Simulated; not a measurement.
**HoBiO3: from a guess to a relaxed structure**

Where does this trial cell of HoBiO3 go when cell and atoms are let free?

Method: DFT PBE, scalar-relativistic, plane waves, PAW; 4f electrons in the core of a trivalent norm-conserving potential.

## 1. Starting point

Symmetry: Pmmm, No. 47, orthorhombic system. The conventional cell has a = 4.054 Å, b = 4.185 Å, c = 4.406 Å, α = 90.00°, β = 90.00°, γ = 90.00°. Around Ho (site symmetry mmm) lie 6 O at 2.03 to 2.20 Å. Around Bi (site symmetry mmm) lie 12 O at 2.91 to 3.04 Å. O (site symmetry mmm) is surrounded by 2 Ho at 2.03 Å and 4 Bi at 3.04 Å. O (site symmetry mmm) has 2 Ho at 2.20 Å and 4 Bi at 2.91 Å in its first shell of neighbours. Around O (site symmetry mmm) lie 2 Ho at 2.09 Å and 4 Bi at 2.99 Å.

Structure file:

```
CELL_PARAMETERS angstrom
4.05406 0.00000 0.00000
0.00000 4.18483 0.00000
0.00000 0.00000 4.40558
ATOMIC_POSITIONS crystal
Ho 0.50000 0.50000 0.50000
Bi 0.00000 0.00000 0.00000
O 0.00000 0.50000 0.50000
O 0.50000 0.50000 0.00000
O 0.50000 0.00000 0.50000
```

A structure generator made this guess: species swapped into a database cell of TiPbO3 (Pmmm, No. 47), with Ho on the Ti sites and Bi on the Pb sites. The dimensions are guesses.

## 2. A first look at the guess

input.yaml

```yaml
crystal:
  lattice:
    - [4.05405638, 0.0, 0.0]
    - [0.0, 4.18483239, 0.0]
    - [0.0, 0.0, 4.40558226]
  atoms:
    - { symbol: Ho, position: [0.5, 0.5, 0.5] }
    - { symbol: Bi, position: [0.0, 0.0, 0.0] }
    - { symbol: O, position: [0.0, 0.5, 0.5] }
    - { symbol: O, position: [0.5, 0.5, 0.0] }
    - { symbol: O, position: [0.5, 0.0, 0.5] }
basis:
  ecutwfc: 690
kpoints:
  mp_grid: { grid: [4, 4, 4] }
hamiltonian:
  xc: pbe
  pseudopotentials:
    kind: paw
    paw: { Ho: "pseudopotentials/pbe/nc/lanthanide_3plus/Ho.nc.paw" }
scf:
  occupations: { method: gaussian, width: 0.1 }
  lower_state_search: "off"
output:
  forces: true
  stress: true
  eigenvalues: true
```

Launch:

```console
$ dft run input.yaml --threads 1 --pin off --max-ram 2560MiB --backend cpu --events-out ev --progress --plain --runs-dir out
```

Output, shortened:

```text
Warning: RAYON_NUM_THREADS=1 ignored (pool sized by the plan → 1); use --threads N
Ho: read from a norm-conserving record beside PAW files; such a site has no one-centre terms, and under a hybrid no exact exchange with its core (scaled_semilocal), whatever hamiltonian.pseudopotentials.frozen_core_exchange says
[...]
Pseudopotentials: kind: paw
Pseudopotential: Ho, nc, valence charge 11, recommended cutoff 680.284656 eV (normal), <dir>
Pseudopotential: Bi, paw, valence charge 15, recommended cutoff 420 eV (normal), Bi.paw
Pseudopotential: O, paw, valence charge 6, recommended cutoff 420 eV (normal), O.paw
Functional definition: PBE
[...]
Crystal: 5 atoms, lattice volume = 74.743 Å³
[...]
SCF converged after 12 iterations
Free energy (F): -15301.396675 eV
[...]
E sigma→0 (E₀):  -15301.391943 eV
Entropy (-TS):   -0.009464 eV (-1.893 meV/atom)
Fermi energy:    10.424295 eV
[...]
--- Forces (eV/Å), atoms counted from 1 ---
  atom   1  Ho     0.00000000     0.00000000     0.00000000
  atom   2  Bi     0.00000000     0.00000000     0.00000000
  atom   3  O      0.00000000     0.00000000     0.00000000
  atom   4  O      0.00000000     0.00000000     0.00000000
  atom   5  O     -0.00000000     0.00000000     0.00000000
[...]
--- Stress (GPa, compression-positive) ---
       19.450266       0.000000       0.000000
        0.000000      12.172875       0.000000
        0.000000       0.000000      -0.906111
  P = ⅓ Tr σ = 10.2390 GPa (102.390 kbar)
--- Band table (eV; the first three rows and the last of 27) ---
[... band rows left out ...]
[...]
```

Run time: 19 s. Hardware: 1 thread of Intel Xeon at 2.50GHz (Skylake/Cascade Lake), shared host; peak memory 0.41 GiB.

From the probe: pressure 10.2 GPa, largest force 0.00 eV/Å, gap on this mesh none (metal). A guess like this is first relaxed loosely on the coarse mesh.

## 3. A loose first relaxation

input.yaml, as its differences from that of step 2:

```diff
@@ -27 +27,6 @@
   eigenvalues: true
+relax:
+  adjacent_minimum: "off"
+  f_tol: 0.04
+  max_steps: 70
+  cell: { stress_tol: 0.4 }
```

Launch:

```console
$ dft run input.yaml --threads 1 --pin off --max-ram 2560MiB --backend cpu --events-out ev --progress --plain --runs-dir out
```

Output:

```text
Warning: RAYON_NUM_THREADS=1 ignored (pool sized by the plan → 1); use --threads N
Ho: read from a norm-conserving record beside PAW files; such a site has no one-centre terms, and under a hybrid no exact exchange with its core (scaled_semilocal), whatever hamiltonian.pseudopotentials.frozen_core_exchange says
Engine: dft, x86_64-unknown-linux-gnu
Pseudopotentials: kind: paw
Pseudopotential: Ho, nc, valence charge 11, recommended cutoff 680.284656 eV (normal), <dir>
Pseudopotential: Bi, paw, valence charge 15, recommended cutoff 420 eV (normal), Bi.paw
Pseudopotential: O, paw, valence charge 6, recommended cutoff 420 eV (normal), O.paw
Functional definition: PBE
  parameter kappa = 0.804
  parameter beta = 0.06672455060314922
  exchange = pbe_x(kappa = kappa, mu = beta*pi^2/3)
  correlation = pbe_c(beta = beta)
Crystal: 5 atoms, lattice volume = 74.743 Å³
Basis set: ecut = 690 eV, 3075 PW (Γ), exchange–correlation on 72×72×80 points (8 copies of the dense FFT grid, shifted against one another)
Bands: 27, of which v1, the nominal top of the filled ones, is band 22 counted from 1 (21 counted from 0)
Symmetry: 8 space group operations
Space group: Pmmm (ITA 47), of the structure as read, at distance tolerance 4.2e-5 Å
k-points: 27 of 64
Non-local potential: Ho, projectors of the file, l = 0: 2, l = 1: 2, l = 2: 2, l = 3: 1
Non-local potential: Bi, projectors of the file, l = 0: 2, l = 1: 2, l = 2: 2, l = 3: 2
Non-local potential: O, projectors of the file, l = 0: 2, l = 1: 2, l = 2: 1
PAW form: soft (Blöchl's): semilocal exchange-correlation on the pseudo side does not see the compensation charge
PAW one-centre angular grid: Bi, 590 points (default); XC on 64 Gauss nodes
PAW one-centre angular grid: O, 110 points (default); XC on 64 Gauss nodes
Initial density: superposition of atomic densities (chi_scale 0.1, normalization cell, long waves kept (reshape's long-wave potential 0.00 eV rms))
Initial wavefunctions: pseudopotential atomic-orbital guess
Functional: x = pbe(κ = 0.804, μ = 0.2195149727645171), c = pbe(β = 0.06672455060314922)
SCF iter   1: F=—  HF=-15304.441534 eV  |F-HF|=—  |Δ(HF+E_count)|=         —  Δρ=7.42e-2  dr2=8.53e0  ethr=3.10e-3  ⟨swp⟩=6.2  Hψ=3399  notcnv=0
preconditioner: auto → Resta (q_TF=auto, 2.498 Å⁻¹)  ε∞=3.7  [insulator: Δε(μ)=1.839 eV  Ē_g=16.934 eV  σ=0.100 eV  W_gap=1.00  n_scr=18 (ndim 8)  ℏωp=27.8 eV  f_vac=0.000  D(μ)=0.00/eV (n_scr^D=0)  ε∞_Penn≈3.7]
SCF iter   2: F=—  HF=-15302.382768 eV  |F-HF|=—  |Δ(HF+E_count)|=    2.06e0  Δρ=4.24e-2  dr2=3.03e0  ethr=3.10e-3  ⟨swp⟩=3.0  Hψ=1468  notcnv=0  defer=27
SCF iter   3: F=—  HF=-15301.465814 eV  |F-HF|=—  |Δ(HF+E_count)|=   9.17e-1  Δρ=3.20e-2  dr2=9.28e-1  ethr=3.10e-3  ⟨swp⟩=3.5  Hψ=1592  notcnv=0  defer=26
SCF iter   4: F=—  HF=-15301.405859 eV  |F-HF|=—  |Δ(HF+E_count)|=   6.00e-2  Δρ=9.08e-3  dr2=4.68e-2  ethr=2.11e-3  ⟨swp⟩=2.6  Hψ=1038  notcnv=0  defer=20
SCF iter   5: F=—  HF=-15301.399253 eV  |F-HF|=—  |Δ(HF+E_count)|=   6.61e-3  Δρ=4.19e-3  dr2=1.32e-2  ethr=1.06e-4  ⟨swp⟩=2.1  Hψ=1210  notcnv=0  defer=19
SCF iter   6: F=—  HF=-15301.397230 eV  |F-HF|=—  |Δ(HF+E_count)|=   2.02e-3  Δρ=2.18e-3  dr2=4.00e-3  ethr=3.00e-5  ⟨swp⟩=1.6  Hψ=767  notcnv=0  defer=19
SCF iter   7: F=—  HF=-15301.396653 eV  |F-HF|=—  |Δ(HF+E_count)|=   5.77e-4  Δρ=1.10e-3  dr2=1.13e-3  ethr=9.08e-6  ⟨swp⟩=1.7  Hψ=854  notcnv=0  defer=19
SCF iter   8: F=—  HF=-15301.396501 eV  |F-HF|=—  |Δ(HF+E_count)|=   1.52e-4  Δρ=6.29e-4  dr2=3.73e-4  ethr=2.57e-6  ⟨swp⟩=1.5  Hψ=781  notcnv=0  defer=19
SCF iter   9: F=—  HF=-15301.396448 eV  |F-HF|=—  |Δ(HF+E_count)|=   5.33e-5  Δρ=3.51e-4  dr2=1.11e-4  ethr=8.47e-7  ⟨swp⟩=1.7  Hψ=815  notcnv=0  defer=19
SCF iter  10: F=—  HF=-15301.396427 eV  |F-HF|=—  |Δ(HF+E_count)|=   2.11e-5  Δρ=1.88e-5  dr2=2.21e-7  ethr=2.52e-7  ⟨swp⟩=2.0  Hψ=1046  notcnv=0  defer=19
SCF iter  11: F=—  HF=-15301.396675 eV  |F-HF|=—  |Δ(HF+E_count)|=   2.48e-4  Δρ=9.09e-6  dr2=2.60e-8  ethr=2.27e-10  ⟨swp⟩=12.8  Hψ=4852  notcnv=0
SCF iter  12: F=-15301.396675 eV  HF=-15301.396675 eV  |F-HF|=3.99e-9  |Δ(HF+E_count)|=   1.55e-8  Δρ=3.01e-6  dr2=5.07e-9  ethr=5.91e-11  ⟨swp⟩=3.7  Hψ=2954  notcnv=0
SCF 1 converged in 12 iterations: F = -15301.396675 eV  dr2 = 5.07e-9
relax step   1: F+E_penalty+E_count = -15301.39667478 eV  Δ(F+E_penalty+E_count) = +0.000e0 eV  max|allowed force component| = 7.731e-30 eV/Å  Δτ_max = 0.0000 Å  P = +10.239 GPa  Ω = 74.743 Å³  (12 SCF iters, dr2 threshold 1.00e-7 eV, accepted)
Crystal: 5 atoms, lattice volume = 80.824 Å³
Basis set: ecut = 690 eV, 3319 PW (Γ), exchange–correlation on 72×72×80 points (8 copies of the dense FFT grid, shifted against one another)
Initial density: handed on by an earlier stage of this run
Initial wavefunctions: those handed on with the density
iter 1 solved again at ethr=1.17e-3 eV; its pass at ethr=3.10e-3 eV (dr2=5.17e-1 eV) is discarded
SCF iter   1: F=—  HF=-15301.788914 eV  |F-HF|=—  |Δ(HF+E_count)|=         —  Δρ=2.11e-2  dr2=5.16e-1  ethr=1.17e-3  ⟨swp⟩=1.8  Hψ=4748  notcnv=0
preconditioner: auto → Kerker (q_TF=auto, 2.465 Å⁻¹)  [metal: Δε(μ)=0.023 eV  Ē_g=16.267 eV  σ=0.100 eV  W_gap=0.13  n_scr=18 (ndim 8)  ℏωp=26.8 eV  f_vac=0.000  D(μ)=2.51/eV (n_scr^D=18)]
SCF iter   2: F=—  HF=-15301.741292 eV  |F-HF|=—  |Δ(HF+E_count)|=   4.76e-2  Δρ=1.21e-2  dr2=2.06e-1  ethr=1.17e-3  ⟨swp⟩=2.0  Hψ=997  notcnv=0
preconditioner: auto → Resta (q_TF=auto, 2.465 Å⁻¹)  ε∞=3.7  [insulator: Δε(μ)=0.242 eV  Ē_g=16.289 eV  σ=0.100 eV  W_gap=0.55  n_scr=18 (ndim 8)  ℏωp=26.8 eV  f_vac=0.000  D(μ)=1.76/eV (n_scr^D=6)  ε∞_Penn≈3.7]
SCF iter   3: F=—  HF=-15301.700636 eV  |F-HF|=—  |Δ(HF+E_count)|=   4.07e-2  Δρ=2.66e-3  dr2=1.29e-2  ethr=4.69e-4  ⟨swp⟩=2.3  Hψ=1099  notcnv=0
SCF iter   4: F=—  HF=-15301.699108 eV  |F-HF|=—  |Δ(HF+E_count)|=   1.53e-3  Δρ=2.16e-3  dr2=3.88e-3  ethr=2.93e-5  ⟨swp⟩=2.1  Hψ=1205  notcnv=0  defer=1
SCF iter   5: F=—  HF=-15301.698677 eV  |F-HF|=—  |Δ(HF+E_count)|=   4.31e-4  Δρ=3.03e-4  dr2=8.97e-5  ethr=8.83e-6  ⟨swp⟩=1.4  Hψ=739  notcnv=0  defer=1
SCF iter   6: F=—  HF=-15301.699045 eV  |F-HF|=—  |Δ(HF+E_count)|=   3.68e-4  Δρ=1.13e-4  dr2=9.70e-6  ethr=2.04e-7  ⟨swp⟩=2.0  Hψ=1157  notcnv=0  defer=1
SCF iter   7: F=—  HF=-15301.699046 eV  |F-HF|=—  |Δ(HF+E_count)|=   1.19e-7  Δρ=3.46e-5  dr2=9.96e-7  ethr=2.20e-8  ⟨swp⟩=1.6  Hψ=794  notcnv=0  defer=1
SCF iter   8: F=-15301.699046 eV  HF=-15301.699046 eV  |F-HF|=1.93e-10  |Δ(HF+E_count)|=  4.80e-10  Δρ=3.69e-6  dr2=1.40e-8  ethr=1.14e-9  ⟨swp⟩=9.2  Hψ=4020  notcnv=0
SCF 2 converged in 8 iterations: F = -15301.699046 eV  dr2 = 1.40e-8
relax step   2: F+E_penalty+E_count = -15301.69904552 eV  Δ(F+E_penalty+E_count) = -3.024e-1 eV  max|allowed force component| = 1.293e-28 eV/Å  Δτ_max = 0.0000 Å  P = -1.446 GPa  Ω = 80.824 Å³  energy of the carried Pulay correction = -2.850e-4 eV  (8 SCF iters, dr2 threshold 5.00e-7 eV, accepted)
Crystal: 5 atoms, lattice volume = 80.017 Å³
Basis set: ecut = 690 eV, 3283 PW (Γ), exchange–correlation on 72×72×80 points (8 copies of the dense FFT grid, shifted against one another)
iter 1 solved again at ethr=3.27e-5 eV; its pass at ethr=3.10e-3 eV (dr2=1.44e-2 eV) is discarded
SCF iter   1: F=—  HF=-15301.718492 eV  |F-HF|=—  |Δ(HF+E_count)|=         —  Δρ=3.71e-3  dr2=1.42e-2  ethr=3.27e-5  ⟨swp⟩=1.9  Hψ=4548  notcnv=0
preconditioner: auto → Resta (q_TF=auto, 2.469 Å⁻¹)  ε∞=3.7  [insulator: Δε(μ)=0.640 eV  Ē_g=16.356 eV  σ=0.100 eV  W_gap=0.51  n_scr=18 (ndim 8)  ℏωp=26.9 eV  f_vac=0.000  D(μ)=1.88/eV (n_scr^D=10)  ε∞_Penn≈3.7]
SCF iter   2: F=—  HF=-15301.716564 eV  |F-HF|=—  |Δ(HF+E_count)|=   1.93e-3  Δρ=1.57e-3  dr2=3.03e-3  ethr=3.23e-5  ⟨swp⟩=1.2  Hψ=739  notcnv=0
SCF iter   3: F=—  HF=-15301.716084 eV  |F-HF|=—  |Δ(HF+E_count)|=   4.81e-4  Δρ=4.49e-4  dr2=1.20e-4  ethr=6.88e-6  ⟨swp⟩=2.1  Hψ=994  notcnv=0
SCF iter   4: F=—  HF=-15301.716467 eV  |F-HF|=—  |Δ(HF+E_count)|=   3.84e-4  Δρ=2.24e-4  dr2=4.41e-5  ethr=2.72e-7  ⟨swp⟩=2.1  Hψ=1147  notcnv=0
SCF iter   5: F=—  HF=-15301.716464 eV  |F-HF|=—  |Δ(HF+E_count)|=   3.55e-6  Δρ=8.83e-5  dr2=7.61e-6  ethr=1.00e-7  ⟨swp⟩=1.3  Hψ=738  notcnv=0
SCF iter   6: F=-15301.716463 eV  HF=-15301.716463 eV  |F-HF|=2.10e-7  |Δ(HF+E_count)|=   6.91e-7  Δρ=1.78e-5  dr2=2.79e-7  ethr=1.14e-9  ⟨swp⟩=5.8  Hψ=3823  notcnv=0
SCF 3 converged in 6 iterations: F = -15301.716463 eV  dr2 = 2.79e-7
relax step   3: F+E_penalty+E_count = -15301.71646292 eV  Δ(F+E_penalty+E_count) = -1.742e-2 eV  max|allowed force component| = 1.547e-28 eV/Å  Δτ_max = 0.0000 Å  P = -0.332 GPa  Ω = 80.017 Å³  energy of the carried Pulay correction = -2.502e-4 eV  (6 SCF iters, dr2 threshold 5.00e-7 eV, accepted)
Crystal: 5 atoms, lattice volume = 79.782 Å³
Basis set: ecut = 690 eV, 3263 PW (Γ), exchange–correlation on 72×72×80 points (8 copies of the dense FFT grid, shifted against one another)
iter 1 solved again at ethr=8.32e-6 eV; its pass at ethr=3.10e-3 eV (dr2=3.66e-3 eV) is discarded
SCF iter   1: F=—  HF=-15301.720354 eV  |F-HF|=—  |Δ(HF+E_count)|=         —  Δρ=2.16e-3  dr2=3.61e-3  ethr=8.32e-6  ⟨swp⟩=2.0  Hψ=4434  notcnv=0
preconditioner: auto → Resta (q_TF=auto, 2.471 Å⁻¹)  ε∞=3.7  [insulator: Δε(μ)=0.669 eV  Ē_g=16.364 eV  σ=0.100 eV  W_gap=0.67  n_scr=18 (ndim 8)  ℏωp=26.9 eV  f_vac=0.000  D(μ)=2.16/eV (n_scr^D=18)  ε∞_Penn≈3.7]
SCF iter   2: F=—  HF=-15301.720030 eV  |F-HF|=—  |Δ(HF+E_count)|=   3.24e-4  Δρ=1.14e-3  dr2=9.79e-4  ethr=8.21e-6  ⟨swp⟩=1.1  Hψ=732  notcnv=0
SCF iter   3: F=—  HF=-15301.719918 eV  |F-HF|=—  |Δ(HF+E_count)|=   1.12e-4  Δρ=1.00e-4  dr2=7.65e-6  ethr=2.23e-6  ⟨swp⟩=1.7  Hψ=840  notcnv=0
SCF iter   4: F=—  HF=-15301.720300 eV  |F-HF|=—  |Δ(HF+E_count)|=   3.82e-4  Δρ=1.88e-5  dr2=1.83e-7  ethr=1.14e-9  ⟨swp⟩=6.5  Hψ=4673  notcnv=0
iter 5 did not close the SCF: its close was put off for the readings that it lacked (scf_convergence_deferred on its scf_iter line)
SCF iter   5: F=-15301.720300 eV  HF=-15301.720300 eV  |F-HF|=1.02e-8  |Δ(HF+E_count)|=   4.09e-8  Δρ=4.86e-6  dr2=2.21e-8  ethr=4.15e-10  ⟨swp⟩=2.2  Hψ=1045  notcnv=0
SCF iter   6: F=-15301.720300 eV  HF=-15301.720300 eV  |F-HF|=4.18e-11  |Δ(HF+E_count)|=   2.97e-9  Δρ=1.24e-6  dr2=1.20e-9  ethr=5.03e-11  ⟨swp⟩=2.7  Hψ=2449  notcnv=0
SCF 4 converged in 6 iterations: F = -15301.720300 eV  dr2 = 1.20e-9
relax step   4: F+E_penalty+E_count = -15301.72030016 eV  Δ(F+E_penalty+E_count) = -3.837e-3 eV  max|allowed force component| = 1.388e-28 eV/Å  Δτ_max = 0.0000 Å  P = +0.008 GPa  Ω = 79.782 Å³  energy of the carried Pulay correction = -2.407e-4 eV  (6 SCF iters, dr2 threshold 5.00e-7 eV, accepted)
Basis set: ecut = 690 eV, 3263 PW (Γ), exchange–correlation on 80×80×80 points (8 copies of the dense FFT grid, shifted against one another)
Initial wavefunctions: pseudopotential atomic-orbital guess (no wavefunctions were taken with the density)
iter 1 solved again at ethr=7.41e-8 eV; its pass at ethr=3.10e-3 eV (dr2=3.26e-5 eV) is discarded
SCF iter   1: F=—  HF=-15301.719790 eV  |F-HF|=—  |Δ(HF+E_count)|=         —  Δρ=3.36e-4  dr2=1.82e-6  ethr=7.41e-8  ⟨swp⟩=4.3  Hψ=6136  notcnv=0
preconditioner: auto → Resta (q_TF=auto, 2.471 Å⁻¹)  ε∞=3.7  [insulator: Δε(μ)=0.665 eV  Ē_g=16.363 eV  σ=0.100 eV  W_gap=0.70  n_scr=18 (ndim 8)  ℏωp=26.9 eV  f_vac=0.000  D(μ)=2.23/eV (n_scr^D=18)  ε∞_Penn≈3.7]
SCF iter   2: F=—  HF=-15301.720700 eV  |F-HF|=—  |Δ(HF+E_count)|=   9.10e-4  Δρ=1.69e-4  dr2=3.96e-7  ethr=4.13e-9  ⟨swp⟩=2.0  Hψ=1316  notcnv=0
SCF iter   3: F=—  HF=-15301.720991 eV  |F-HF|=—  |Δ(HF+E_count)|=   2.91e-4  Δρ=1.74e-5  dr2=7.86e-9  ethr=9.00e-10  ⟨swp⟩=2.0  Hψ=1197  notcnv=0
iter 4 did not close the SCF: its close was put off for the readings that it lacked (scf_convergence_deferred on its scf_iter line)
SCF iter   4: F=-15301.720994 eV  HF=-15301.720994 eV  |F-HF|=9.50e-10  |Δ(HF+E_count)|=   2.97e-6  Δρ=7.08e-7  dr2=1.91e-10  ethr=1.79e-11  ⟨swp⟩=2.9  Hψ=1391  notcnv=0
iter 5 did not close the SCF: its close was put off for the readings that it lacked (scf_convergence_deferred on its scf_iter line)
SCF iter   5: F=-15301.720994 eV  HF=-15301.720994 eV  |F-HF|=4.00e-11  |Δ(HF+E_count)|=  9.82e-10  Δρ=2.17e-7  dr2=4.57e-11  ethr=1.00e-12  ⟨swp⟩=2.6  Hψ=1191  notcnv=0
SCF iter   6: F=-15301.720994 eV  HF=-15301.720994 eV  |F-HF|=3.64e-12  |Δ(HF+E_count)|=  6.55e-11  Δρ=4.75e-8  dr2=2.47e-12  ethr=1.00e-12  ⟨swp⟩=3.2  Hψ=2503  notcnv=0
SCF 5 converged in 6 iterations: F = -15301.720994 eV  dr2 = 2.47e-12
relax step   5: F+E_penalty+E_count = -15301.72099419 eV  Δ(F+E_penalty+E_count) = -6.940e-4 eV  max|allowed force component| = 1.252e-28 eV/Å  Δτ_max = 0.0000 Å  P = +0.028 GPa  Ω = 79.782 Å³  stress off target by 2.95e-1 GPa  SCF on the basis re-selected at this cell (its energy is not comparable with the rows above)  (6 SCF iters)
basis re-selected at this cell: Δ(F+E_penalty+E_count) = -6.940e-4 eV, ΔP = +0.020 GPa vs the last step (what re-selecting the basis moved, of the pressure what is left beyond the Pulay correction that the steps carried, after the strain that the cell walked since its last selection, with what the two solves' SCF thresholds leave and, on support functions, any second-order correction that the steps lacked; it is no measure of the basis error at this ecutwfc). The dense FFT grid was sized anew with the basis: this SCF ran on 40×40×40 points, the steps before it on 36×36×40, so part of this shift can come from that change (see relax.cell in the input reference). This SCF's stress stands 2.95e-1 GPa from its target on what of the cell is left free (relax.cell.stress_tol is 4.00e-1 GPa) and its largest allowed force component is 1.25e-28 eV/Å (relax.f_tol is 4.00e-2 eV/Å): within both
SCF converged after 6 iterations
Free energy (F): -15301.720994 eV
Harris-Foulkes:  -15301.720994 eV  (|F-HF|=3.64e-12)
Internal energy: -15301.709832 eV  (E = F + TS)
E sigma→0 (E₀):  -15301.715413 eV
Entropy (-TS):   -0.011162 eV (-2.232 meV/atom)
Fermi energy:    8.934355 eV
--- Per-component energies (eV) ---
  E_band       = -206.346999
  E_kinetic    = 1119.205730
  E_local      = -2846.346310  (includes V_loc(G=0)·N_el)
  E_nonlocal   = 722.959231
  E_hartree    = 910.909210
  E_xc         = -675.360463
  E_vxc        = -631.482786  (∫ρ·V_xc dr)
  E_paw        = -11136.089754  (= ΣΔE_a)
  E_vpaw       = -392.502098  (= ΣTr[D̂ρ^β])
  E_aug_tail   = 0.000787  (compensation charges beyond the density's cutoff)
  E_ewald      = -3396.988263
  E_smearing   = -0.011162  (= −TS)
  E_closure    = -0.000000  (closes the sum)
  Σ components = -15301.720994   (vs F -15301.720994, Δ=0.00e0)
--- Forces (eV/Å), atoms counted from 1 ---
  atom   1  Ho    -0.00000000     0.00000000     0.00000000
  atom   2  Bi     0.00000000     0.00000000     0.00000000
  atom   3  O     -0.00000000     0.00000000     0.00000000
  atom   4  O      0.00000000     0.00000000    -0.00000000
  atom   5  O     -0.00000000     0.00000000     0.00000000
  max |Σ_I F_I| component: 4.52e-28 eV/Å
--- Stress (GPa, compression-positive) ---
        0.294500      -0.000000      -0.000000
       -0.000000      -0.066770      -0.000000
       -0.000000      -0.000000      -0.144180
  P = ⅓ Tr σ = 0.0279 GPa (0.279 kbar)
--- Band table (eV; the first three rows and the last of 27) ---
  k-point 0: bands = ["-36.1216", "-14.8469", "-14.8454", "-14.8280", "-14.8264", "-14.8260", "-11.4113", "-11.4026", "-11.4009", "-7.7585", "-7.1863", "-7.1745", "-1.2921", "6.2534", "6.2567", "6.2725", "7.7674", "7.7684", "7.7736", "8.8639", "8.8665", "8.8779", "12.1468", "12.1490", "12.1600", "14.7801", "14.7918"]
  k-point 1: bands = ["-36.1201", "-14.8448", "-14.8404", "-14.8305", "-14.8289", "-14.8259", "-11.7970", "-11.4042", "-11.3954", "-7.5524", "-7.1819", "-6.5074", "-1.4598", "6.3308", "6.3467", "6.5202", "7.5587", "7.5658", "7.6105", "7.6131", "8.8336", "8.8456", "10.5535", "11.7194", "11.7277", "14.8932", "15.9348"]
  k-point 2: bands = ["-36.1186", "-14.8437", "-14.8344", "-14.8331", "-14.8314", "-14.8257", "-12.1081", "-11.3970", "-11.3882", "-7.4610", "-7.1796", "-5.7424", "-1.6204", "5.8250", "6.3665", "6.3812", "7.4302", "7.4408", "7.4692", "7.9603", "8.8215", "8.8335", "8.8977", "11.3266", "11.3316", "15.0006", "17.3048"]
  k-point 26: bands = ["-36.1125", "-14.8435", "-14.8420", "-14.8417", "-14.8257", "-14.8238", "-12.0886", "-12.0630", "-12.0578", "-5.6482", "-5.6433", "-5.6206", "-1.3018", "4.3620", "4.3621", "4.3622", "5.8572", "5.9815", "6.0063", "8.5700", "8.5757", "8.5771", "11.9380", "11.9389", "11.9432", "18.1448", "18.1638"]
--- Relaxed structure (4 steps of the walk, 4 accepted, 1 SCFs on fresh bases) ---
  F+E_penalty+E_count = -15301.72099419 eV   max|allowed force component| = 1.252e-28 eV/Å   (the final SCF, on the basis selected at the relaxed cell)
  cell:  # Å, volume = 79.7822 Å³
    - [4.2966824138233335, 0.0, 0.0]
    - [0.0, 4.307918696419095, 0.0]
    - [0.0, 0.0, 4.310278302800374]
  atoms:
    - { symbol: Ho, position: [0.5, 0.5, 0.5000000000000001] }
    - { symbol: Bi, position: [4.750624470563569e-36, 0.0, 0.0] }
    - { symbol: O, position: [-1.9002497882254277e-35, 0.5, 0.5000000000000001] }
    - { symbol: O, position: [0.5, 0.5, 0.0] }
    - { symbol: O, position: [0.5, 0.0, 0.5000000000000001] }
```

It took 85 s on 1 thread of Intel Xeon at 2.50GHz (Skylake/Cascade Lake), shared host; peak memory 0.44 GiB.

Step by step:

```csv
step,E - E(step 1) (eV/cell),largest force component (eV/Å),pressure (GPa),volume (Å³)
1,0.0000,0.0000,10.24,74.74
2,-0.3024,0.0000,-1.45,80.82
3,-0.3198,0.0000,-0.33,80.02
4,-0.3236,0.0000,0.01,79.78
5,-0.3243,0.0000,0.03,79.78
```

Step 1 is the start. Step 5 repeats the geometry before it on a plane-wave basis chosen anew for that cell, so its energy need not be comparable with the rows above.

|  | before | after | change |
| --- | --- | --- | --- |
| a (Å) | 4.054 | 4.297 | +6.0 % |
| b (Å) | 4.185 | 4.308 | +2.9 % |
| c (Å) | 4.406 | 4.310 | -2.2 % |
| volume (Å³/atom) | 14.95 | 15.96 | +6.7 % |
| shortest distance (Å) | 2.027 | 2.148 | +6.0 % |
| space group (0.01 Å) | Pmmm | P4/mmm | changed |

Forces and stress were held to the start's 8 operations: a distortion of lower symmetry was not tested.

[end of part 1 of 2]
